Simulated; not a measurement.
# C₂H₄BrNO: basis-set convergence

An exercise on one series of results from a longer session: the logs are not shown, and one member is left open.

Program: an electronic-structure code, Gaussian basis. Level of theory: one geometry, several basis sets. These are calculated values, not measurements.

The runs, in order: PBE0-D4/def2-SVP; ωB97M-V/def2-SVP; PBE0-D4/def2-QZVPP; ωB97M-V/def2-QZVPP; the functionals' def2-TZVPP values are taken from earlier runs.

**The relaxed structure**

All runs share one geometry, relaxed beforehand with PBE0-D4 in a triple-zeta def2 set.

SMILES `C/N=C(/O)Br`, 9 atoms, charge 0, spin multiplicity 1.

Atoms are counted from 1 here; the program's logs count them from 0.

Bond lengths: C1–N2 1.438 Å, C1–H6 1.095 Å, C1–H7 1.089 Å, C1–H8 1.095 Å, N2–C3 1.242 Å, C3–O4 1.333 Å, C3–Br5 1.913 Å, O4–H9 0.969 Å. Angles: N2–C1–H6 111.4°, N2–C1–H7 109.1°, N2–C1–H8 111.4°, H6–C1–H7 108.5°, H6–C1–H8 107.8°, H7–C1–H8 108.5°, C1–N2–C3 122.7°, N2–C3–O4 124.5°, N2–C3–Br5 126.1°, O4–C3–Br5 109.4°, C3–O4–H9 105.9°.

Set-up of the first run:

Input file in.yaml:

```yaml
crystal:
  periodic: [false, false, false]
  atoms:
    - {symbol: C, position_ang: [0.862529, 0.553591, 0.877572]}
    - {symbol: N, position_ang: [0.175879, -0.537011, 0.238969]}
    - {symbol: C, position_ang: [-0.642005, -0.369578, -0.680933]}
    - {symbol: O, position_ang: [-1.296850, -1.354076, -1.296276]}
    - {symbol: Br, position_ang: [-1.161728, 1.309281, -1.435786]}
    - {symbol: H, position_ang: [1.464150, 1.121936, 0.161189]}
    - {symbol: H, position_ang: [1.524048, 0.156272, 1.646563]}
    - {symbol: H, position_ang: [0.159363, 1.247684, 1.348723]}
    - {symbol: H, position_ang: [-0.996887, -2.174200, -0.877022]}
basis:
  gaussian: {orbitals: def2-SVP}
hamiltonian: {xc: pbe0, dispersion: d4}
output: {orbitals: {seedname: orbitals}}
```

Launch:

```sh
> dft run in.yaml --threads 4 --pin off --events-out ev --progress --plain --max-ram 10444MiB
```

Steps of the session up to this table: PBE0-D4 in def2-SVP; ωB97M-V in def2-SVP; PBE0-D4 in def2-QZVPP; ωB97M-V in def2-QZVPP.

One of the session's tables, all rows but one given; the rest of the session is left out.

It belongs to the step «Density functionals: the series». 

```
functional       basis  HOMO (eV)  LUMO (eV)
   PBE0-D4    def2-SVP      -7.78       0.27
   PBE0-D4  def2-TZVPP      -7.91      -0.12
   PBE0-D4  def2-QZVPP      -7.94      -0.27
   ωB97M-V    def2-SVP      -9.99       2.40
   ωB97M-V  def2-TZVPP          ?          ?
   ωB97M-V  def2-QZVPP     -10.17       1.44
```

**Question.** Estimate the row for ωB97M-V, def2-TZVPP.

**Answer.** HOMO (eV): -10.14; LUMO (eV): 1.81. In the column «HOMO (eV)» it lies between ωB97M-V, def2-QZVPP (-10.17) and ωB97M-V, def2-SVP (-9.99).

Wall times with 9 atoms in the input: PBE0-D4/def2-SVP single point, 1.2 s; wB97M-V/def2-SVP single point, 4.3 s; PBE0-D4/def2-TZVPP single point, 4.6 s; PBE0-D4/def2-QZVPP single point, 9.5 s; wB97M-V/def2-TZVPP single point, 10 s; wB97M-V/def2-QZVPP single point, 20 s. They ran on 4 threads of Arm Neoverse V2. The times give a sense of scale, and aren't a controlled comparison. The hosts were shared, and the program was a development build.
